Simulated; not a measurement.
# Ge2P3: a trial structure relaxed

Where does Ge2P3 go from the start given, Ga3Ni2 type (P-3m1, No. 164)?

Program: an electronic-structure code. Level of theory: DFT PBE, scalar-relativistic, plane waves, PAW. These are calculated values, not measurements.

## 1. The structure to begin with

The structure is trigonal, space group P-3m1 (No. 164). Conventional cell: a = 4.310 Å, b = 4.310 Å, c = 5.204 Å, α = 90.00°, β = 90.00°, γ = 120.00°. Ge (site symmetry 3m) has 8 P at 2.53 to 2.78 Å and 3 Ge at 2.87 Å as nearest neighbours. P (site symmetry -3m) has 6 Ge at 2.59 Å as nearest neighbours. P (site symmetry 3m) is surrounded by 5 Ge at 2.53 to 2.78 Å.

As a file:

```cif
data_structure
_symmetry_space_group_name_H-M 'P 1'
_symmetry_Int_Tables_number 1
_cell_length_a 4.3099
_cell_length_b 4.3099
_cell_length_c 5.2038
_cell_angle_alpha 90.000
_cell_angle_beta 90.000
_cell_angle_gamma 120.000
_cell_volume 83.71
loop_
_atom_site_label
_atom_site_type_symbol
_atom_site_fract_x
_atom_site_fract_y
_atom_site_fract_z
_atom_site_occupancy
Ge1 Ge 0.33333 0.66667 0.13800 1
Ge2 Ge 0.66667 0.33333 0.86200 1
P1 P 0.00000 0.00000 0.00000 1
P2 P 0.33333 0.66667 0.62500 1
P3 P 0.66667 0.33333 0.37500 1
```

## 2. Quick check of gap, pressure and forces

Input file input.yaml:

```yaml
crystal:
  lattice:
    - [4.3098991402, 0.0, 0.0]
    - [-2.1549495701, 3.7324821431, 0.0]
    - [0.0, 0.0, 5.2038057524]
  atoms:
    - { symbol: Ge, position: [0.3333333333, 0.6666666667, 0.138] }
    - { symbol: Ge, position: [0.6666666667, 0.3333333333, 0.862] }
    - { symbol: P, position: [0.0, 0.0, 0.0] }
    - { symbol: P, position: [0.3333333333, 0.6666666667, 0.625] }
    - { symbol: P, position: [0.6666666667, 0.3333333333, 0.375] }
basis:
  ecutwfc: 420
kpoints:
  mp_grid: { grid: [6, 6, 4] }
hamiltonian:
  xc: pbe
scf:
  occupations: { method: gaussian, width: 0.1 }
  lower_state_search: "off"
output:
  forces: true
  stress: true
  eigenvalues: true
```

Launch:

```console
$ dft run input.yaml --threads 1 --pin off --max-ram 2560MiB --backend cpu --events-out ev --progress --plain --runs-dir out
```

The log of the run, shortened:

```text
Warning: RAYON_NUM_THREADS=1 ignored (pool sized by the plan → 1); use --threads N
[...]
Pseudopotentials: kind: paw
Pseudopotential: Ge, paw, valence charge 14, recommended cutoff 420 eV (normal), Ge.paw
Pseudopotential: P, paw, valence charge 5, recommended cutoff 420 eV (normal), P.paw
Functional definition: PBE
[...]
Crystal: 5 atoms, lattice volume = 83.712 Å³
Basis set: ecut = 420 eV, 1607 PW (Γ), exchange–correlation on 60×60×72 points (8 copies of the dense FFT grid, shifted against one another)
Bands: 27, of which v1, the nominal top of the filled ones, is band 22 counted from 1 (21 counted from 0)
Symmetry: 12 space group operations
Space group: P-3m1 (ITA 164), of the structure as read, at distance tolerance 4.4e-5 Å
[...]
SCF converged after 7 iterations
Free energy (F): -10853.658501 eV
[...]
E sigma→0 (E₀):  -10853.655541 eV
Entropy (-TS):   -0.005919 eV (-1.184 meV/atom)
Fermi energy:    10.489791 eV
[...]
--- Forces (eV/Å), atoms counted from 1 ---
  atom   1  Ge    -0.00000000     0.00000000     1.38420980
  atom   2  Ge     0.00000000    -0.00000000    -1.38420980
  atom   3  P     -0.00000000     0.00000000     0.00000000
  atom   4  P      0.00000000     0.00000000    -0.98977111
  atom   5  P     -0.00000000    -0.00000000     0.98977111
[...]
--- Stress (GPa, compression-positive) ---
        7.318564       0.000000       0.000000
        0.000000       7.318564       0.000000
        0.000000      -0.000000      11.224345
  P = ⅓ Tr σ = 8.6205 GPa (86.205 kbar)
--- Band table (eV; the first three rows and the last of 24) ---
[... band rows left out ...]
[...]
```

It took 3.1 s on 1 thread of Arm Neoverse V2, shared host; peak memory 0.34 GiB.

The probe gives pressure 8.6 GPa, largest force 1.38 eV/Å, gap on this mesh none (metal). Stress or forces are large, so a loose relaxation on a coarse mesh comes first.

(Continued in part 2 of 3.)
